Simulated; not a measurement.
**MgI2: a trial structure relaxed**

The task: take a trial cell of MgI2 to zero force and stress.

Program: an electronic-structure code. Level of theory: DFT PBE+D3(BJ), scalar-relativistic, plane waves, PAW. These are calculated values, not measurements.

1 further run of the same task is left out (set aside as unsound or not needed).

### Step 1. The system as given

It takes space group P-3m1 (No. 164, trigonal). Conventional cell: a = 3.764 Å, b = 3.764 Å, c = 24.000 Å, α = 90.00°, β = 90.00°, γ = 120.00°. Mg (site symmetry 3m) is surrounded by 6 I at 2.59 Å. I (site symmetry 3m) is surrounded by 3 Mg at 2.59 Å.

As a file:

```
Mg I
1.0
     3.76423    0.00000    0.00000
    -1.88212    3.25992    0.00000
     0.00000    0.00000   24.00000
Mg I
2 4
Direct
  0.00000 0.00000 0.37042
  0.33333 0.66667 0.62958
  0.33333 0.66667 0.42875
  0.66667 0.33333 0.31208
  0.66667 0.33333 0.68792
  0.00000 0.00000 0.57125
```

The cell is invented: sheets of the ErSe2 type as a bilayer. Its size is a rough estimate.

It is a sheet, periodic along a and b, with vacuum along c; volumes and pressures of the box carry no meaning, and space groups named for it are those of the box.

### Step 2. A first look at the guess

input.yaml

```yaml
crystal:
  lattice:
    - [3.76423482, 0.0, 0.0]
    - [-1.88211741, 3.25992311, 0.0]
    - [0.0, 0.0, 24.0]
  atoms:
    - { symbol: Mg, position: [0.0, 0.0, 0.37041611] }
    - { symbol: Mg, position: [0.33333333, 0.66666667, 0.62958389] }
    - { symbol: I, position: [0.33333333, 0.66666667, 0.42875] }
    - { symbol: I, position: [0.66666667, 0.33333333, 0.31208221] }
    - { symbol: I, position: [0.66666667, 0.33333333, 0.68791779] }
    - { symbol: I, position: [0.0, 0.0, 0.57125] }
  periodic: [true, true, false]
basis:
  ecutwfc: 420
kpoints:
  mp_grid: { grid: [6, 6, 1] }
hamiltonian:
  xc: pbe
  dispersion: d3bj
scf:
  occupations: { method: gaussian, width: 0.1 }
  lower_state_search: "off"
output:
  forces: true
  stress: true
  eigenvalues: true
```

The run is started by

```console
> dft run input.yaml --threads 1 --pin off --max-ram 2560MiB --backend cpu --events-out ev --progress --plain --runs-dir out
```

Log, cut to the lines that bear on the results:

```text
[...]
SCF converged after 8 iterations
an eigenvalue changed by more than its tolerance at an iteration that met the thresholds in force, so the SCF went on 1 time: the last check found none over its tolerance
Free energy (F): -33903.835734 eV
[...]
E sigma→0 (E₀):  -33903.835734 eV
Fermi energy:    -4.151649 eV
[...]
--- Forces (eV/Å), atoms counted from 1 ---
  atom   1  Mg     0.00000000    -0.00000000     0.01850201
  atom   2  Mg    -0.00000000     0.00000000    -0.01850201
  atom   3  I      0.00000000     0.00000000     3.57209047
  atom   4  I     -0.00000000    -0.00000000    -3.66517788
  atom   5  I      0.00000000     0.00000000     3.66517788
  atom   6  I     -0.00000000    -0.00000000    -3.57209047
[...]
--- 2D stress c σ (N/m, compression-positive) ---
       27.301983       0.000000       0.000000
       -0.000000      27.301983       0.000000
        0.000000       0.000000       0.000000
  P = ½ c Tr σ = 27.3020 N/m
--- Band table (eV; the first three rows and the last of 7) ---
[...]
  ° read free of the cell's end (the report's vacuum.weakly_bound_levels)
```

It took 13 s on 1 thread of Arm Neoverse V2, shared host; peak memory 0.66 GiB.

Read-out: largest force 3.67 eV/Å, gap on this mesh 3.47 eV. A guess like this is first relaxed loosely on the coarse mesh.

### Step 3. A loose first relaxation

input.yaml: that of step 2 with these lines changed.

```diff
@@ -27 +27,6 @@
   eigenvalues: true
+relax:
+  adjacent_minimum: "off"
+  f_tol: 0.04
+  max_steps: 70
+  cell: { stress_2d_tol: 0.16 }
```

The run is started by

```console
> dft run input.yaml --threads 1 --pin off --max-ram 2560MiB --backend cpu --events-out ev --progress --plain --runs-dir out
```

Log:

```text
Warning: crystal.periodic: the lattice vector that does not repeat stood 0.000° off the slab's normal, 24.000 Å along it as the deck builds it. The run solves the slab on a vector along the normal, 41.840 Å long, with every atom where it was (on the deck's vector they left 14.98 Å outside them, and the widest stretch free of ions among them is 3.42 Å). A fractional position that the run reports is one of the run's cell, which starts as this one, and not of the deck's: it goes into a deck with that cell's vectors. The slab on that cell runs as it stands in a deck that lists each atom with its symbol and moment, types crystal.periodic and leaves out crystal.checkpoint, crystal.saddle_side, crystal.structure_sha256, crystal.space_group, crystal.setting, crystal.reduce_to_primitive, crystal.supercell, crystal.defects and each atom's wyckoff. Where those keys changed the vectors of the plane, lay the indices of each lattice_plane and lattice_line anew on these rows. Along the normal they count this vector already. An outside_sphere can name other atoms there (type this run's as sites). In the order of the run's atom list the slab is: crystal.lattice: [[3.76423482, 0.0, 0.0], [-1.88211741, 3.25992311, 0.0], [0.0, -0.0, 41.84010784]]; position: [0.0, 0.0, 0.21247523247301456]; position: [0.3333333299999999, 0.6666666699999999, 0.361137055807359]; position: [0.3333333299999999, 0.6666666699999999, 0.24593626860021017]; position: [0.6666666699999999, 0.3333333299999999, 0.1790141906096961]; position: [0.6666666699999999, 0.3333333299999999, 0.3945980976706774]; position: [0.0, 0.0, 0.3276760196801634];
Warning: the atoms were moved onto the symmetric positions of the space group found under crystal.symmetry.tolerance 1.0e-5 (fractional; no operation is sought that the atoms, as they stand in a round, miss by more than twice it, and no atom is moved by as much as it), and the run uses the moved positions. Before a round's move an operation carried an atom to 4.35e-8 Å from where it should land, the largest such distance. Atom 1 (counting from 0) moved farthest, by 2.17e-8 Å; the longest move in fractions of the cell, of whichever atom, is 4.7e-4 of the tolerance, in 1 round. To run the atoms as typed, lower crystal.symmetry.tolerance until the operations that they miss are no longer found, or set crystal.symmetry.detect: false (a key that needs symmetry detection or time reversal refuses this as the deck is read). The cell that the run holds for the slab and the positions used, fractions of it, in the order of the run's atom list, to be typed as slab_cell_height_set says: crystal.lattice: [[3.7642348950959827, 0.0, 0.0], [-1.8821174475479914, 3.2599230449649723, 0.0], [0.0, 0.0, 41.84010784]]; position: [0.0, 0.0, 0.21247523247301456]; position: [0.3333333333333333, 0.6666666666666666, 0.361137055807359]; position: [0.3333333333333333, 0.6666666666666666, 0.24593626860021017]; position: [0.6666666666666666, 0.3333333333333333, 0.1790141906096961]; position: [0.6666666666666666, 0.3333333333333333, 0.3945980976706774]; position: [0.0, 0.0, 0.3276760196801634]; The lattice was moved too: crystal.lattice misses the space group found at crystal.symmetry.tolerance 1.0e-5 in a digit that the deck types, which is why this is a warning: making the lattice exact moves one of its numbers by a whole unit of that number's last typed decimal, or more. The operation that it misses by the most changes a squared length by the fraction 6.91e-8. The run uses the lattice that is a stretch of the typed one, with no rotation, onto the one that keeps every operation to a double's rounding (on a very oblique basis the stretch itself rounds by more); the deck's lattice vector that moved farthest moved by 7.51e-8 Å. To run the lattice as typed, set crystal.symmetry.tolerance under 6.91e-8, the least fraction by which an operation that the lattice misses changes a squared length (the same key also sets how far an atom may lie from its image, so lowering it can lose operations that the atoms keep only within it), or set crystal.symmetry.detect: false, as for the atoms. crystal.lattice made exact, in Å and degrees: [[3.7642348950959827, 0.0, 0.0], [-1.8821174475479914, 3.2599230449649723, 0.0], [0.0, 0.0, 41.84010784]]. It is of the cell that the run set for the slab: pasted over the deck's crystal.lattice together with the atoms' positions on it (this notice's atoms.positions_frac where the atoms moved, else slab_cell_height_set's deck.positions_frac) it runs the same cell (given as lengths and angles, that cell in the form's own orientation, a rigid turn of the misfit's size from the one run here, for which a checkpoint.post_process_only pass over this run's state can be refused: where this run relaxes nothing, give such a pass this deck's own crystal.lattice, as typed; behind a relaxation, as crystal.lattice, the state's own cell, identity.cell in its checkpoint.json), and a matrix so pasted ends this notice, except on a very skew basis of the lattice, where the rounding of the pasted numbers themselves can read as a misfit: the cell is then moved again, and that move is told again. The lattice as run is in this notice's lattice.as_run_ang field (Run.prep()["deck_notices"] in Python, the deck_notice line of an events file, deck_notices of dft run --dry-run=json, or deck_notices in record.json in the deck's checkpoint.write directory).
Warning: RAYON_NUM_THREADS=1 ignored (pool sized by the plan → 1); use --threads N
crystal.periodic: the lattice vector that does not repeat stood 0.000° off the slab's normal, 24.000 Å along it as the deck builds it. The run solves the slab on a vector along the normal, 41.840 Å long, with every atom where it was (on the deck's vector they left 14.98 Å outside them, and the widest stretch free of ions among them is 3.42 Å). A fractional position that the run reports is one of the run's cell, which starts as this one, and not of the deck's: it goes into a deck with that cell's vectors. The slab on that cell runs as it stands in a deck that lists each atom with its symbol and moment, types crystal.periodic and leaves out crystal.checkpoint, crystal.saddle_side, crystal.structure_sha256, crystal.space_group, crystal.setting, crystal.reduce_to_primitive, crystal.supercell, crystal.defects and each atom's wyckoff. Where those keys changed the vectors of the plane, lay the indices of each lattice_plane and lattice_line anew on these rows. Along the normal they count this vector already. An outside_sphere can name other atoms there (type this run's as sites). In the order of the run's atom list the slab is: crystal.lattice: [[3.76423482, 0.0, 0.0], [-1.88211741, 3.25992311, 0.0], [0.0, -0.0, 41.84010784]]; position: [0.0, 0.0, 0.21247523247301456]; position: [0.3333333299999999, 0.6666666699999999, 0.361137055807359]; position: [0.3333333299999999, 0.6666666699999999, 0.24593626860021017]; position: [0.6666666699999999, 0.3333333299999999, 0.1790141906096961]; position: [0.6666666699999999, 0.3333333299999999, 0.3945980976706774]; position: [0.0, 0.0, 0.3276760196801634];
Engine: dft, aarch64-unknown-linux-gnu
Pseudopotentials: kind: paw
Pseudopotential: Mg, paw, valence charge 10, recommended cutoff 420 eV (normal), Mg.paw
Pseudopotential: I, paw, valence charge 17, recommended cutoff 420 eV (normal), I.paw
Functional definition: PBE
  parameter kappa = 0.804
  parameter beta = 0.06672455060314922
  exchange = pbe_x(kappa = kappa, mu = beta*pi^2/3)
  correlation = pbe_c(beta = beta)
Crystal: 6 atoms, lattice volume = 513.425 Å³
Basis set: ecut = 420 eV, 10063 PW (Γ), exchange–correlation on 54×54×576 points (8 copies of the dense FFT grid, shifted against one another)
Bands: 53, of which v1, the nominal top of the filled ones, is band 44 counted from 1 (43 counted from 0)
Symmetry: 12 space group operations
Space group: P-3m1 (ITA 164), of the structure as read, at distance tolerance 8.0e-5 Å
k-points: 7 of 36
Non-local potential: Mg, projectors of the file, l = 0: 3, l = 1: 2, l = 2: 1
Non-local potential: I, projectors of the file, l = 0: 2, l = 1: 2, l = 2: 2, l = 3: 2
PAW form: soft (Blöchl's): semilocal exchange-correlation on the pseudo side does not see the compensation charge
PAW one-centre angular grid: Mg, 110 points (default); XC on 64 Gauss nodes
PAW one-centre angular grid: I, 590 points (default); XC on 64 Gauss nodes
Initial density: superposition of atomic densities (neutral atoms: chi_scale 0, normalization atom), corrected by the library's trained network
Initial wavefunctions: pseudopotential atomic-orbital guess
Functional: x = pbe(κ = 0.804, μ = 0.2195149727645171), c = pbe(β = 0.06672455060314922)
SCF iter   1: F=—  HF=-33903.837577 eV  |F-HF|=—  |Δ(HF+E_count)|=         —  Δρ=6.16e-4  dr2=4.06e-3  ethr=1.77e-3  ⟨swp⟩=25.1  Hψ=2826  notcnv=0  defer=1
preconditioner: auto → Resta (q_TF=auto, 2.033 Å⁻¹)  ε∞=1.7  [insulator: Δε(μ)=3.468 eV  Ē_g=11.050 eV  σ=0.100 eV  W_gap=1.00  n_scr=80 (ndim 8)  ℏωp=9.3 eV  f_vac=0.694  D(μ)=0.00/eV (n_scr^D=0)  ε∞_Penn≈1.7  vacuum switching on, ρ_ref=8.9e-3 e/Å³]
SCF iter   2: F=—  HF=-33903.834265 eV  |F-HF|=—  |Δ(HF+E_count)|=   3.31e-3  Δρ=3.15e-4  dr2=5.25e-4  ethr=4.62e-6  ⟨swp⟩=3.7  Hψ=897  notcnv=0  defer=21
SCF iter   3: F=—  HF=-33903.835185 eV  |F-HF|=—  |Δ(HF+E_count)|=   9.20e-4  Δρ=1.58e-4  dr2=1.17e-4  ethr=5.97e-7  ⟨swp⟩=3.0  Hψ=537  notcnv=0  defer=21
SCF iter   4: F=—  HF=-33903.835626 eV  |F-HF|=—  |Δ(HF+E_count)|=   4.41e-4  Δρ=3.04e-5  dr2=1.29e-5  ethr=1.33e-7  ⟨swp⟩=3.4  Hψ=655  notcnv=0  defer=21
SCF iter   5: F=—  HF=-33903.835731 eV  |F-HF|=—  |Δ(HF+E_count)|=   1.05e-4  Δρ=1.83e-5  dr2=2.51e-6  ethr=1.47e-8  ⟨swp⟩=3.7  Hψ=695  notcnv=0  defer=27
SCF iter   6: F=—  HF=-33903.835734 eV  |F-HF|=—  |Δ(HF+E_count)|=   2.83e-6  Δρ=7.29e-6  dr2=1.98e-7  ethr=2.86e-9  ⟨swp⟩=3.0  Hψ=679  notcnv=0  defer=30
iter 7 did not close the SCF: its close was put off until two iterations running show no level that it waits for move by more than its bar (scf_convergence_deferred on its scf_iter line)
SCF iter   7: F=-33903.835734 eV  HF=-33903.835734 eV  |F-HF|=5.47e-8  |Δ(HF+E_count)|=   2.23e-7  Δρ=2.96e-6  dr2=2.81e-8  ethr=1.14e-10  ⟨swp⟩=23.1  Hψ=2310  notcnv=0
iter 8 did not close the SCF: its close was put off until two iterations running show no level that it waits for move by more than its bar (scf_convergence_deferred on its scf_iter line)
SCF iter   8: F=-33903.835734 eV  HF=-33903.835734 eV  |F-HF|=5.98e-9  |Δ(HF+E_count)|=   6.16e-8  Δρ=4.92e-7  dr2=1.66e-9  ethr=3.19e-11  ⟨swp⟩=9.7  Hψ=1675  notcnv=0
SCF iter   9: F=-33903.835734 eV  HF=-33903.835734 eV  |F-HF|=2.18e-9  |Δ(HF+E_count)|=   4.29e-9  Δρ=1.04e-7  dr2=7.26e-11  ethr=1.88e-12  ⟨swp⟩=6.1  Hψ=1297  notcnv=0
SCF 1 converged in 9 iterations: F = -33903.835734 eV  dr2 = 7.26e-11
relax step   1: F+E_penalty+E_count = -33903.83573412 eV  Δ(F+E_penalty+E_count) = +0.000e0 eV  max|allowed force component| = 3.665e0 eV/Å  Δτ_max = 0.0000 Å  P = +27.302 N/m  Ω = 513.425 Å³  fix = [c, alpha, beta]  reactions: c +0.000 N/m  (9 SCF iters, dr2 threshold 1.00e-7 eV, accepted)
[... from here on, the SCF cycles and remarks between the steps are left out ...]
relax step   2: F+E_penalty+E_count = -33906.12832174 eV  Δ(F+E_penalty+E_count) = -2.293e0 eV  max|allowed force component| = 1.342e0 eV/Å  Δτ_max = 0.1950 Å  P = +14.145 N/m  Ω = 530.643 Å³  energy of the carried Pulay correction = -6.356e-4 eV  fix = [c, alpha, beta]  reactions: c +0.000 N/m  (9 SCF iters, dr2 threshold 6.00e-7 eV, accepted)
relax step   3: F+E_penalty+E_count = -33906.90795083 eV  Δ(F+E_penalty+E_count) = -7.796e-1 eV  max|allowed force component| = 5.359e-1 eV/Å  Δτ_max = 0.1936 Å  P = +6.539 N/m  Ω = 565.119 Å³  energy of the carried Pulay correction = -1.847e-3 eV  fix = [c, alpha, beta]  reactions: c +0.000 N/m  (9 SCF iters, dr2 threshold 6.00e-7 eV, accepted)
relax step   4: F+E_penalty+E_count = -33907.17275474 eV  Δ(F+E_penalty+E_count) = -2.648e-1 eV  max|allowed force component| = 7.555e-2 eV/Å  Δτ_max = 0.1265 Å  P = +1.598 N/m  Ω = 600.185 Å³  energy of the carried Pulay correction = -3.003e-3 eV  fix = [c, alpha, beta]  reactions: c +0.000 N/m  (9 SCF iters, dr2 threshold 6.00e-7 eV, accepted)
relax step   5: F+E_penalty+E_count = -33907.17980026 eV  Δ(F+E_penalty+E_count) = -7.046e-3 eV  max|allowed force component| = 1.482e-1 eV/Å  Δτ_max = 0.0929 Å  P = -0.559 N/m  Ω = 630.600 Å³  energy of the carried Pulay correction = -3.949e-3 eV  fix = [c, alpha, beta]  reactions: c -0.000 N/m  (7 SCF iters, dr2 threshold 6.00e-7 eV, accepted)
relax step   6: F+E_penalty+E_count = -33907.19852540 eV  Δ(F+E_penalty+E_count) = -1.873e-2 eV  max|allowed force component| = 2.077e-2 eV/Å  Δτ_max = 0.0697 Å  P = -0.128 N/m  Ω = 617.548 Å³  energy of the carried Pulay correction = -3.550e-3 eV  fix = [c, alpha, beta]  reactions: c -0.000 N/m  (6 SCF iters, dr2 threshold 6.00e-7 eV, accepted)
relax step   7: F+E_penalty+E_count = -33907.20441612 eV  Δ(F+E_penalty+E_count) = -5.891e-3 eV  max|allowed force component| = 2.071e-2 eV/Å  Δτ_max = 0.0000 Å  P = -0.010 N/m  Ω = 617.548 Å³  fix = [c, alpha, beta]  reactions: c -0.000 N/m  stress off target by 1.03e-2 N/m on what of the cell is left free  SCF on the basis re-selected at this cell (its energy is not comparable with the rows above)  (8 SCF iters)
basis re-selected at this cell: Δ(F+E_penalty+E_count) = -5.891e-3 eV, ΔP = +0.118 N/m vs the last step (what re-selecting the basis moved, of the pressure what is left beyond the Pulay correction that the steps carried, after the strain that the cell walked since its last selection, with what the two solves' SCF thresholds leave and, on support functions, any second-order correction that the steps lacked; it is no measure of the basis error at this ecutwfc). The dense FFT grid was sized anew with the basis: this SCF ran on 30×30×288 points, the steps before it on 27×27×288, so part of this shift can come from that change (see relax.cell in the input reference). This SCF's stress stands 1.03e-2 N/m from its target on what of the cell is left free (relax.cell.stress_2d_tol is 1.60e-1 N/m) and its largest allowed force component is 2.07e-2 eV/Å (relax.f_tol is 4.00e-2 eV/Å): within both
SCF converged after 8 iterations
Free energy (F): -33907.204416 eV
Harris-Foulkes:  -33907.204416 eV  (|F-HF|=2.66e-9)
Internal energy: -33907.204416 eV  (E = F + TS)
E sigma→0 (E₀):  -33907.204416 eV
Fermi energy:    -4.601193 eV
--- Per-component energies (eV) ---
  E_band       = -3232.917798
  E_kinetic    = 908.116862
  E_local      = -302512.789989  (includes V_loc(G=0)·N_el)
  E_nonlocal   = -171.220846
  E_hartree    = 150430.083888
  E_xc         = -570.563814
  E_vxc        = -589.680279  (∫ρ·V_xc dr)
  E_paw        = -19852.590407  (= ΣΔE_a)
  E_vpaw       = -1727.507513  (= ΣTr[D̂ρ^β])
  E_aug_tail   = -0.000062  (compensation charges beyond the density's cutoff)
  E_ewald      = 137863.401828
  E_disp       = -1.641876  (pairwise vdW)
  E_smearing   = -0.000000  (= −TS)
  E_closure    = -0.000000  (closes the sum)
  Σ components = -33907.204416   (vs F -33907.204416, Δ=0.00e0)
--- Forces (eV/Å), atoms counted from 1 ---
  atom   1  Mg     0.00000000    -0.00000000    -0.00507306
  atom   2  Mg    -0.00000000     0.00000000     0.00507306
  atom   3  I      0.00000000     0.00000000    -0.02070644
  atom   4  I     -0.00000000    -0.00000000     0.01250311
  atom   5  I     -0.00000000     0.00000000    -0.01250311
  atom   6  I      0.00000000    -0.00000000     0.02070644
  max |Σ_I F_I| component: 2.17e-18 eV/Å
--- 2D stress c σ (N/m, compression-positive) ---
       -0.010338      -0.000000       0.000000
       -0.000000      -0.010338       0.000000
        0.000000       0.000000      -0.000000
  P = ½ c Tr σ = -0.0103 N/m
--- Band table (eV; the first three rows and the last of 7) ---
  k-point 0: bands = ["-81.4992", "-81.4992", "-49.9391", "-49.9391", "-49.9391", "-49.9391", "-49.9294", "-49.9294", "-49.9291", "-49.9291", "-49.9246", "-49.9245", "-49.9110", "-49.9110", "-49.9110", "-49.9110", "-49.9019", "-49.9019", "-49.9019", "-49.9019", "-49.8975", "-49.8975", "-48.2526", "-48.2526", "-48.2526", "-48.2526", "-48.2507", "-48.2507", "-18.3417", "-18.2457", "-17.8130", "-17.7068", "-9.6958", "-9.2364", "-7.4257", "-6.6766", "-6.6669", "-6.6669", "-6.5998", "-6.5998", "-6.3802", "-6.3802", "-6.3216", "-6.3216", "-2.3772", "-1.8806 (-1.8806°)", "-1.4443 (-1.4443°)", "-1.3550 (-1.3550°)", "-0.3500 (-0.3624°)", "-0.3398 (-0.3533°)", "0.3814", "0.3814", "0.4758"]
[... 3 lines left out ...]
  ° read free of the cell's end (the report's vacuum.weakly_bound_levels)
--- Relaxed structure (6 steps of the walk, 6 accepted, 1 SCFs on fresh bases) ---
  F+E_penalty+E_count = -33907.20441612 eV   max|allowed force component| = 2.071e-2 eV/Å   (the final SCF, on the basis selected at the relaxed cell)
  cell:  # Å, volume = 617.5484 Å³
    - [4.128323953618576, -7.242940248327468e-34, 3.536702864293216e-80]
    - [-2.064161976809288, 3.5752334188854977, 4.682899873657743e-80]
    - [3.93110508148275e-79, 8.279982276106004e-79, 41.84010784]
  atoms:
    - { symbol: Mg, position: [-9.075215665638215e-18, -3.856545850659146e-34, 0.20512111359567184] }
    - { symbol: Mg, position: [0.33333333333333326, 0.6666666666666665, 0.3684911746847017] }
    - { symbol: I, position: [0.33333333333333326, 0.6666666666666665, 0.24526213684496975] }
    - { symbol: I, position: [0.6666666666666665, 0.33333333333333326, 0.16487464824066292] }
    - { symbol: I, position: [0.6666666666666665, 0.33333333333333326, 0.40873764003971036] }
    - { symbol: I, position: [8.3189994177422635e-19, 9.140834207732524e-34, 0.3283501514354038] }
```

Wall time 94 s (1 thread of Arm Neoverse V2, shared host); peak memory 0.76 GiB.

Relaxation path:

```csv
step,energy from step 1 (eV/cell),largest force component (eV/Å),area (Å²)
1,0.0000,3.6652,12.271
2,-2.2926,1.3418,12.683
3,-3.0722,0.5359,13.507
4,-3.3370,0.0755,14.345
5,-3.3441,0.1482,15.072
6,-3.3628,0.0208,14.760
7,-3.3687,0.0207,14.760
```

Step 1 is the start. The plane-wave basis is chosen anew at step 7, where the geometry repeats and the energy can jump. The program itself set the box along c to 41.8 Å, to cut off the images.

```csv
,before,after
a (Å),3.764,4.128
b (Å),3.764,4.128
γ (°),120.0,120.0
area (Å²/atom),2.05,2.46
thickness between outermost nuclei (Å),9.02,10.20
shortest distance (Å),2.585,2.916
layer group,p-3m1 (No. 72),p-3m1 (No. 72)
```

(Continued in part 2 of 2.)
